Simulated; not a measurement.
# MgWCl4O: a trial structure relaxed, part 3 of 4

Aim: relax MgWCl4O from this start, LiSiBO4 type (I-4, No. 82), and see where it ends.

DFT PBE, scalar-relativistic, plane waves, PAW.

## 5. Relaxation repeated from the new cell

The input, input.yaml:

```yaml
crystal:
  lattice:
    - [-3.0543842892, 3.0543842892, 4.9346860557]
    - [3.0543842892, -3.0543842892, 4.9346860557]
    - [3.0543842892, 3.0543842892, -4.9346860557]
  atoms:
    - { symbol: Mg, position: [0.0, 0.0, 0.0] }
    - { symbol: W, position: [0.5, 0.5, 0.0], spin: 2.04 }
    - { symbol: Cl, position: [0.2904888109, 0.3977798037, 0.5023830541] }
    - { symbol: Cl, position: [0.6022201963, 0.1046032504, 0.8927090071] }
    - { symbol: Cl, position: [0.8953967496, 0.7881057567, 0.4976169459] }
    - { symbol: Cl, position: [0.2118942433, 0.7095111891, 0.1072909929] }
    - { symbol: O, position: [0.75, 0.25, 0.5], spin: -1.56 }
basis:
  ecutwfc: 420
kpoints:
  mp_grid: { grid: [8, 8, 8] }
hamiltonian:
  xc: pbe
scf:
  occupations: { method: gaussian, width: 0.01 }
output:
  forces: true
  stress: true
  eigenvalues: true
  populations: true
magnetization:
  spin_polarized: true
relax:
  adjacent_minimum: "off"
  f_tol: 0.01
  max_steps: 80
  cell: { stress_tol: 0.05 }
```

The run is started by

```
$ dft run input.yaml --threads 1 --pin off --max-ram 2560MiB --backend cpu --events-out ev --progress --plain --runs-dir out
```

What it wrote:

```text
Warning: RAYON_NUM_THREADS=1 ignored (pool sized by the plan → 1); use --threads N
Engine: dft, x86_64-unknown-linux-gnu
Pseudopotentials: kind: paw
Pseudopotential: Mg, paw, valence charge 10, recommended cutoff 420 eV (normal), Mg.paw
Pseudopotential: W, paw, valence charge 14, recommended cutoff 420 eV (normal), W.paw
Pseudopotential: Cl, paw, valence charge 7, recommended cutoff 420 eV (normal), Cl.paw
Pseudopotential: O, paw, valence charge 6, recommended cutoff 420 eV (normal), O.paw
Functional definition: PBE
  parameter kappa = 0.804
  parameter beta = 0.06672455060314922
  exchange = pbe_x(kappa = kappa, mu = beta*pi^2/3)
  correlation = pbe_c(beta = beta)
Crystal: 7 atoms, lattice volume = 184.148 Å³
Basis set: ecut = 420 eV, 3585 PW (Γ), exchange–correlation on 90×90×90 points (8 copies of the dense FFT grid, shifted against one another)
Bands: 38, of which v1, the nominal top of the filled ones, is band 29 counted from 1 (28 counted from 0)
Symmetry: 4 space group operations
Space group: I-4 (ITA 82), of the structure as read, at distance tolerance 5.7e-5 Å
Magnetic group: BNS 82.39 (UNI 699), of the structure as read, at distance tolerance 5.7e-5 Å
k-points: 78 of 512 (time reversal used)
Non-local potential: Mg, projectors of the file, l = 0: 3, l = 1: 2, l = 2: 1
Non-local potential: W, projectors of the file, l = 0: 3, l = 1: 2, l = 2: 2, l = 3: 1
Non-local potential: Cl, projectors of the file, l = 0: 2, l = 1: 2, l = 2: 2
Non-local potential: O, projectors of the file, l = 0: 2, l = 1: 2, l = 2: 1
PAW form: soft (Blöchl's): semilocal exchange-correlation on the pseudo side does not see the compensation charge
PAW one-centre angular grid: Mg, 110 points (default); XC on 64 Gauss nodes
PAW one-centre angular grid: W, 590 points (default); XC on 64 Gauss nodes
PAW one-centre angular grid: Cl, 110 points (default); XC on 64 Gauss nodes
PAW one-centre angular grid: O, 110 points (default); XC on 64 Gauss nodes
Starting moments: Σ|m| = 3.6 μB on 2 of 7 sites
Initial wavefunctions: pseudopotential atomic-orbital guess
Functional: x = pbe(κ = 0.804, μ = 0.2195149727645171), c = pbe(β = 0.06672455060314922)
SCF iter   1: F=—  HF=-17192.621918 eV  |F-HF|=—  |Δ(HF+E_count)|=         —  Δρ=2.76e-2 (↑2.76e-2 ↓1.88e-2)  dr2=3.62e0  dr2_m=1.57e-1  M=1.003 μB ∫|m|=4.443 μB  β_m=0.30  ethr=3.10e-3  ⟨swp⟩=7.3  Hψ=27281  notcnv=0
Mixer restart at iter 1: flushing history
preconditioner: auto → Kerker (q_TF=auto, 2.250 Å⁻¹)  [metal: Δε(μ)=0.003 eV  Ē_g=9.852 eV  σ=0.010 eV  W_gap=0.15  n_scr=34 (ndim 8)  ℏωp=17.7 eV  f_vac=0.047  D(μ)=13.84/eV (n_scr^D=152)]
spin=Collinear: Kerker preconditioning applied to the charge; magnetization (m = ρ↑ − ρ↓) channel mixes plain (no charge-response kernel on spin).
SCF iter   2: F=—  HF=-17192.218117 eV  |F-HF|=—  |Δ(HF+E_count)|=   4.04e-1  Δρ=1.77e-2 (↑1.77e-2 ↓1.23e-2)  dr2=1.38e0  dr2_m=1.22e-1  M=1.335 μB ∫|m|=4.592 μB  β_m=0.50  ethr=3.10e-3  ⟨swp⟩=2.0  Hψ=9789  notcnv=0  defer=566
SCF iter   3: F=—  HF=-17192.317720 eV  |F-HF|=—  |Δ(HF+E_count)|=   9.96e-2  Δρ=1.45e-2 (↑1.45e-2 ↓7.55e-3)  dr2=3.57e-1  dr2_m=1.28e-1  M=2.000 μB ∫|m|=4.915 μB  β_m=0.75  ethr=2.38e-3  ⟨swp⟩=2.8  Hψ=9957  notcnv=0  defer=576
SCF iter   4: F=—  HF=-17192.672690 eV  |F-HF|=—  |Δ(HF+E_count)|=   3.55e-1  Δρ=5.45e-3 (↑5.45e-3 ↓2.24e-3)  dr2=8.55e-2  dr2_m=1.46e-2  M=2.000 μB ∫|m|=5.011 μB  β_m=0.88  ethr=6.15e-4  ⟨swp⟩=2.6  Hψ=10978  notcnv=0  defer=576
SCF iter   5: F=—  HF=-17192.683022 eV  |F-HF|=—  |Δ(HF+E_count)|=         —  Δρ=2.74e-3 (↑2.74e-3 ↓1.09e-3)  dr2=4.28e-2  dr2_m=3.26e-3  M=2.000 μB ∫|m|=5.137 μB  β_m=0.88  ethr=1.47e-4  ⟨swp⟩=2.7  Hψ=11421  notcnv=0  defer=573
Mixer restart at iter 5: flushing history
SCF iter   6: F=—  HF=-17192.688881 eV  |F-HF|=—  |Δ(HF+E_count)|=   5.86e-3  Δρ=1.35e-3 (↑7.63e-4 ↓1.35e-3)  dr2=1.39e-2  dr2_m=4.01e-4  M=2.000 μB ∫|m|=5.137 μB  β_m=0.94  ethr=7.38e-5  ⟨swp⟩=2.0  Hψ=9725  notcnv=0  defer=573
SCF iter   7: F=—  HF=-17192.691073 eV  |F-HF|=—  |Δ(HF+E_count)|=   2.19e-3  Δρ=1.07e-3 (↑1.07e-3 ↓7.50e-4)  dr2=3.52e-3  dr2_m=9.26e-4  M=2.000 μB ∫|m|=5.088 μB  β_m=0.97  ethr=2.39e-5  ⟨swp⟩=2.0  Hψ=10534  notcnv=0  defer=572
SCF iter   8: F=—  HF=-17192.692654 eV  |F-HF|=—  |Δ(HF+E_count)|=   1.58e-3  Δρ=6.10e-4 (↑6.10e-4 ↓2.28e-4)  dr2=2.06e-3  dr2_m=1.66e-4  M=2.000 μB ∫|m|=5.070 μB  β_m=0.98  ethr=6.07e-6  ⟨swp⟩=2.5  Hψ=8738  notcnv=0  defer=572
SCF iter   9: F=—  HF=-17192.693100 eV  |F-HF|=—  |Δ(HF+E_count)|=   4.46e-4  Δρ=5.78e-4 (↑5.78e-4 ↓1.55e-4)  dr2=1.17e-3  dr2_m=1.17e-4  M=2.000 μB ∫|m|=5.077 μB  β_m=0.99  ethr=3.56e-6  ⟨swp⟩=2.2  Hψ=9829  notcnv=0  defer=572
SCF iter  10: F=—  HF=-17192.693514 eV  |F-HF|=—  |Δ(HF+E_count)|=   4.14e-4  Δρ=9.27e-5 (↑9.27e-5 ↓7.17e-5)  dr2=8.16e-5  dr2_m=4.38e-6  M=2.000 μB ∫|m|=5.072 μB  β_m=1.00  ethr=2.01e-6  ⟨swp⟩=2.0  Hψ=8947  notcnv=0  defer=575
SCF iter  11: F=—  HF=-17192.693559 eV  |F-HF|=—  |Δ(HF+E_count)|=   4.45e-5  Δρ=2.41e-5 (↑2.41e-5 ↓2.12e-5)  dr2=8.91e-6  dr2_m=1.64e-7  M=2.000 μB ∫|m|=5.073 μB  β_m=1.00  ethr=1.41e-7  ⟨swp⟩=2.0  Hψ=8797  notcnv=0  defer=575
SCF iter  12: F=—  HF=-17192.693562 eV  |F-HF|=—  |Δ(HF+E_count)|=   3.83e-6  Δρ=1.48e-5 (↑1.48e-5 ↓4.96e-6)  dr2=1.41e-6  dr2_m=7.07e-8  M=2.000 μB ∫|m|=5.074 μB  β_m=1.00  ethr=1.54e-8  ⟨swp⟩=2.0  Hψ=8903  notcnv=0  defer=575
SCF iter  13: F=—  HF=-17192.693563 eV  |F-HF|=—  |Δ(HF+E_count)|=   1.64e-7  Δρ=4.16e-6 (↑4.16e-6 ↓1.45e-6)  dr2=9.41e-8  dr2_m=6.45e-9  M=2.000 μB ∫|m|=5.074 μB  β_m=1.00  ethr=2.43e-9  ⟨swp⟩=2.6  Hψ=8634  notcnv=0  defer=575
SCF iter  14: F=-17192.693563 eV  HF=-17192.693563 eV  |F-HF|=5.77e-9  |Δ(HF+E_count)|=   3.62e-8  Δρ=1.88e-6 (↑1.88e-6 ↓6.89e-7)  dr2=1.40e-8  dr2_m=1.66e-9  M=2.000 μB ∫|m|=5.074 μB  ethr=1.62e-10  ⟨swp⟩=9.9  Hψ=28327  notcnv=0
SCF 1 converged in 14 iterations: F = -17192.693563 eV  dr2 = 1.40e-8
relax step   1: F+E_penalty+E_count = -17192.69356254 eV  Δ(F+E_penalty+E_count) = +0.000e0 eV  max|allowed force component| = 3.834e-3 eV/Å  Δτ_max = 0.0000 Å  P = -0.030 GPa  Ω = 184.148 Å³  (14 SCF iters, dr2 threshold 1.00e-7 eV, accepted)
Initial density: handed on by an earlier stage of this run
Starting moments: Σ|m| = 3.6 μB on 2 of 7 sites; this step starts from the density that it was given
Initial wavefunctions: pseudopotential atomic-orbital guess (no wavefunctions were taken with the density)
iter 1 solved again at ethr=1.46e-7 eV; its pass at ethr=3.10e-3 eV (dr2=8.44e-5 eV) is discarded
SCF iter   1: F=—  HF=-17192.693455 eV  |F-HF|=—  |Δ(HF+E_count)|=         —  Δρ=9.34e-7 (↑9.34e-7 ↓7.86e-7)  dr2=5.48e-9  dr2_m=2.80e-10  M=2.000 μB ∫|m|=5.074 μB  β_m=0.65  ethr=1.46e-7  ⟨swp⟩=3.8  Hψ=45800  notcnv=0
eigensolver tolerance schedule: the retry pair's looser diagonalisation over-reported the residual by 15414.93 of it (diagonalisation noise at 2.62 of the residual, at the tolerance the schedule requests for it); recorded, not acted on — ethr = c·dr2/N_el stays at c = 1.0e-1
preconditioner: auto → Resta (q_TF=auto, 2.250 Å⁻¹)  ε∞=4.1  [insulator: Δε(μ)=0.055 eV  Ē_g=10.036 eV  σ=0.010 eV  W_gap=1.00  n_scr=34 (ndim 8)  ℏωp=17.7 eV  f_vac=0.111  D(μ)=0.00/eV (n_scr^D=0)  ε∞_Penn≈4.1]
spin=Collinear: Resta preconditioning applied to the charge; magnetization (m = ρ↑ − ρ↓) channel mixes plain (no charge-response kernel on spin).
SCF iter   2: F=—  HF=-17192.693563 eV  |F-HF|=—  |Δ(HF+E_count)|=   1.08e-4  Δρ=3.36e-7 (↑3.36e-7 ↓3.15e-7)  dr2=1.61e-9  dr2_m=1.13e-11  M=2.000 μB ∫|m|=5.074 μB  β_m=0.60  ethr=9.44e-12  ⟨swp⟩=3.2  Hψ=13141  notcnv=0
SCF iter   3: F=—  HF=-17192.693563 eV  |F-HF|=—  |Δ(HF+E_count)|=   1.48e-9  Δρ=1.94e-7 (↑1.94e-7 ↓1.60e-7)  dr2=4.66e-10  dr2_m=2.46e-12  M=2.000 μB ∫|m|=5.074 μB  β_m=0.74  ethr=2.77e-12  ⟨swp⟩=2.1  Hψ=8256  notcnv=0
SCF iter   4: F=—  HF=-17192.693563 eV  |F-HF|=—  |Δ(HF+E_count)|=  7.93e-10  Δρ=7.71e-8 (↑7.71e-8 ↓7.31e-8)  dr2=8.90e-11  dr2_m=3.48e-13  M=2.000 μB ∫|m|=5.074 μB  β_m=0.87  ethr=1.00e-12  ⟨swp⟩=2.0  Hψ=8411  notcnv=0
SCF iter   5: F=—  HF=-17192.693563 eV  |F-HF|=—  |Δ(HF+E_count)|=  5.46e-11  Δρ=3.93e-8 (↑3.13e-8 ↓3.93e-8)  dr2=4.06e-12  dr2_m=6.90e-13  M=2.000 μB ∫|m|=5.074 μB  β_m=0.85  ethr=1.00e-12  ⟨swp⟩=1.5  Hψ=6388  notcnv=0
SCF iter   6: F=—  HF=-17192.693563 eV  |F-HF|=—  |Δ(HF+E_count)|=  1.09e-11  Δρ=5.15e-8 (↑5.15e-8 ↓6.43e-9)  dr2=7.95e-12  dr2_m=1.13e-12  M=2.000 μB ∫|m|=5.074 μB  β_m=0.92  ethr=1.00e-12  ⟨swp⟩=1.0  Hψ=5928  notcnv=0
SCF iter   7: F=—  HF=-17192.693563 eV  |F-HF|=—  |Δ(HF+E_count)|=  7.28e-12  Δρ=3.64e-8 (↑3.64e-8 ↓7.63e-9)  dr2=6.32e-12  dr2_m=5.32e-13  M=2.000 μB ∫|m|=5.074 μB  β_m=0.96  ethr=1.00e-12  ⟨swp⟩=1.0  Hψ=5928  notcnv=0
SCF iter   8: F=-17192.693563 eV  HF=-17192.693563 eV  |F-HF|=3.64e-12  |Δ(HF+E_count)|=  7.28e-12  Δρ=2.12e-8 (↑2.12e-8 ↓4.29e-9)  dr2=1.63e-12  dr2_m=1.50e-13  M=2.000 μB ∫|m|=5.074 μB  ethr=1.00e-12  ⟨swp⟩=2.0  Hψ=15894  notcnv=0
SCF 2 converged in 8 iterations: F = -17192.693563 eV  dr2 = 1.63e-12
relax step   2: F+E_penalty+E_count = -17192.69356255 eV  Δ(F+E_penalty+E_count) = -9.179e-9 eV  max|allowed force component| = 3.845e-3 eV/Å  Δτ_max = 0.0000 Å  P = -0.030 GPa  Ω = 184.148 Å³  stress off target by 3.31e-2 GPa  SCF on the basis re-selected at this cell (its energy is not comparable with the rows above)  (8 SCF iters)
basis re-selected at this cell: Δ(F+E_penalty+E_count) = -9.179e-9 eV, ΔP = +0.000 GPa vs the last step (what re-selecting the basis moved, of the pressure what is left beyond the Pulay correction that the steps carried, after the strain that the cell walked since its last selection, with what the two solves' SCF thresholds leave and, on support functions, any second-order correction that the steps lacked; it is no measure of the basis error at this ecutwfc). This SCF's stress stands 3.31e-2 GPa from its target on what of the cell is left free (relax.cell.stress_tol is 5.00e-2 GPa) and its largest allowed force component is 3.85e-3 eV/Å (relax.f_tol is 1.00e-2 eV/Å): within both
SCF converged after 8 iterations
Magnetization: 2.0000 μB (30.0000 up, 28.0000 down)
Absolute magnetization: 5.0715 μB (∫|ρ↑−ρ↓|, with the PAW one-centre terms)
Spin contamination: 1.4605 ħ² per cell (⟨S²⟩ above its minimum at these occupations)
Per-site moments (μB) at R_I (Å): [(0.03453349999951731, 0.990464136280228), (1.8539666364299214, 0.9827957342424525), (0.02817752200387413, 0.9827957342424526), (0.02817752200387444, 0.9827957342424528), (0.028177522003874213, 0.9827957342424525), (0.02817752200387444, 0.9827957342424525), (-1.425038885823569, 1.2568793457051057)]
Free energy (F): -17192.693563 eV
Harris-Foulkes:  -17192.693563 eV  (|F-HF|=3.64e-12)
Internal energy: -17192.693563 eV  (E = F + TS)
E sigma→0 (E₀):  -17192.693563 eV
Entropy (-TS):   -0.000000 eV (-0.000 meV/atom)
Fermi energy:    4.206767 eV
--- Per-component energies (eV) ---
  E_band       = -844.382027
  E_kinetic    = 1336.951476
  E_local      = -4936.558132  (includes V_loc(G=0)·N_el)
  E_nonlocal   = 262.894795
  E_hartree    = 1759.924446
  E_xc         = -791.630492
  E_vxc        = -849.401558  (∫ρ·V_xc dr)
  E_paw        = -11651.176075  (= ΣΔE_a)
  E_vpaw       = -178.120062  (= ΣTr[D̂ρ^β])
  E_aug_tail   = 0.002556  (compensation charges beyond the density's cutoff)
  E_ewald      = -3173.102137
  E_smearing   = -0.000000  (= −TS)
  E_closure    = -0.000000  (closes the sum)
  Σ components = -17192.693563   (vs F -17192.693563, Δ=0.00e0)
--- Forces (eV/Å), atoms counted from 1 ---
  atom   1  Mg     0.00000000    -0.00000000     0.00000000
  atom   2  W      0.00000000    -0.00000000     0.00000000
  atom   3  Cl    -0.00384530    -0.00263247     0.00223819
  atom   4  Cl    -0.00263247     0.00384530    -0.00223819
  atom   5  Cl     0.00384530     0.00263247     0.00223819
  atom   6  Cl     0.00263247    -0.00384530    -0.00223819
  atom   7  O     -0.00000000     0.00000000     0.00000000
  max |Σ_I F_I| component: 3.30e-17 eV/Å
--- Stress (GPa, compression-positive) ---
       -0.033083      -0.000001       0.000000
        0.000001      -0.033083       0.000000
        0.000000       0.000000      -0.023438
  P = ⅓ Tr σ = -0.0299 GPa (-0.299 kbar)
--- Band table (eV; the first three rows and the last of 156) ---
  k-point 0 ↑: bands = ["-72.9375", "-70.8698", "-39.7492", "-39.6669", "-39.6669", "-35.3880", "-35.3880", "-35.2589", "-12.5998", "-12.0298", "-11.9780", "-11.9780", "-10.5686", "-2.6493", "-1.8037", "-1.6139", "-1.6139", "-1.3894", "-1.1304", "-0.1226", "-0.1226", "-0.0030", "0.2897", "0.4484", "0.4484", "3.1004", "3.5402", "3.8809", "4.1795", "4.1795", "4.3811", "4.3811", "5.2408", "5.8435", "8.3502", "9.6379", "9.7669", "10.0361"]
  k-point 1 ↑: bands = ["-72.9375", "-70.8698", "-39.7492", "-39.6669", "-39.6669", "-35.3880", "-35.3880", "-35.2589", "-12.5615", "-12.0573", "-11.9989", "-11.9733", "-10.5689", "-2.6156", "-1.8640", "-1.6817", "-1.6160", "-1.2873", "-0.9974", "-0.2938", "-0.1742", "-0.0146", "0.2013", "0.4178", "0.6644", "3.1069", "3.5668", "3.8725", "4.1022", "4.1624", "4.3359", "4.3810", "5.3184", "6.1090", "8.4532", "9.1373", "9.7030", "9.9791"]
  k-point 2 ↑: bands = ["-72.9375", "-70.8698", "-39.7492", "-39.6669", "-39.6669", "-35.3880", "-35.3880", "-35.2589", "-12.4568", "-12.1078", "-12.0471", "-11.9906", "-10.5707", "-2.5511", "-2.1067", "-1.6190", "-1.5799", "-1.0993", "-0.7667", "-0.6012", "-0.2886", "-0.0495", "0.2325", "0.3910", "0.7957", "3.1328", "3.6189", "3.8134", "3.9992", "4.1057", "4.2957", "4.4073", "5.4528", "6.7226", "8.1165", "8.8521", "9.7344", "9.9923"]
  k-point 77 ↓: bands = ["-72.9184", "-69.7136", "-39.7273", "-39.6457", "-39.6457", "-33.9484", "-33.9484", "-33.4355", "-13.0408", "-12.4231", "-12.0331", "-11.9353", "-11.9353", "-2.5252", "-1.6435", "-1.3069", "-1.3069", "-1.0977", "-0.5308", "-0.2462", "0.1012", "0.1012", "0.4089", "0.4089", "0.4387", "1.6258", "1.6258", "2.7343", "5.1906", "5.3602", "5.8412", "5.8412", "6.5463", "7.4308", "8.3315", "9.3845", "9.3845", "10.3105"]
--- Relaxed structure (1 steps of the walk, 1 accepted, 1 SCFs on fresh bases) ---
  F+E_penalty+E_count = -17192.69356255 eV   max|allowed force component| = 3.845e-3 eV/Å   (the final SCF, on the basis selected at the relaxed cell)
  cell:  # Å, volume = 184.1479 Å³
    - [-3.0543842892, 3.0543842892, 4.9346860557]
    - [3.0543842892, -3.0543842892, 4.9346860557]
    - [3.0543842892, 3.0543842892, -4.9346860557]
  atoms:
    - { symbol: Mg, position: [3.568574007792957e-17, -3.122502256758253e-17, 0.0] }
    - { symbol: W, position: [0.5, 0.5, 0.0] }
    - { symbol: Cl, position: [0.2904888108500001, 0.397779803725, 0.502383054125] }
    - { symbol: Cl, position: [0.6022201962750001, 0.10460325039999989, 0.8927090071250001] }
    - { symbol: Cl, position: [0.8953967496000002, 0.7881057567250002, 0.497616945875] }
    - { symbol: Cl, position: [0.211894243275, 0.7095111891499999, 0.10729099287499994] }
    - { symbol: O, position: [0.7500000000000001, 0.24999999999999997, 0.5000000000000001] }
--- Löwdin populations: 7 sites ---
  site symbol       q [e]    m [muB]
     0     Mg      8.4701     0.0443
     1      W     13.1287     3.1167
     2     Cl      7.3953     0.0403
     3     Cl      7.3953     0.0403
     4     Cl      7.3953     0.0403
     5     Cl      7.3953     0.0403
     6      O      6.4620    -1.4758
  spilling = 0.006175 (of n_electrons = 58.000000)
```

Wall time 4.4 min (1 thread of Intel Xeon Platinum 8259CL at 2.50GHz (Skylake/Cascade Lake), shared host); peak memory 1.1 GiB.

The steps of the relaxation:

```csv
step,energy from step 1 (eV/cell),largest force component (eV/Å),pressure (GPa),volume (Å³)
1,0.0000,0.0038,-0.03,184.15
2,0.0000,0.0038,-0.03,184.15
```

Step 1 is the start. Step 2 repeats the geometry before it on a plane-wave basis chosen anew for that cell, so its energy need not be comparable with the rows above.

Lengths and angles in the start's conventional setting:

|  | before | after | change |
| --- | --- | --- | --- |
| a (Å) | 6.109 | 6.109 | 0.0 % |
| b (Å) | 6.109 | 6.109 | 0.0 % |
| c (Å) | 9.869 | 9.869 | 0.0 % |
| volume (Å³/atom) | 26.31 | 26.31 | 0.0 % |
| shortest distance (Å) | 2.383 | 2.383 | 0.0 % |
| space group (0.01 Å) | I-4 | I-4 | same |

Forces and stress were held to the start's 4 operations: a distortion of lower symmetry was not tested.

By site:

| atom | moment in the atom's sphere (μB) | Löwdin electrons |
| --- | --- | --- |
| Mg1 | 0.03 | 8.47 |
| W2 | 1.85 | 13.13 |
| Cl3 | 0.03 | 7.40 |
| Cl4 | 0.03 | 7.40 |
| Cl5 | 0.03 | 7.40 |
| Cl6 | 0.03 | 7.40 |
| O7 | -1.43 | 6.46 |

The Löwdin counts miss 0.36 of the 58 electrons, which the atomic orbitals do not span, so they are no charges.

[end of part 3 of 4]
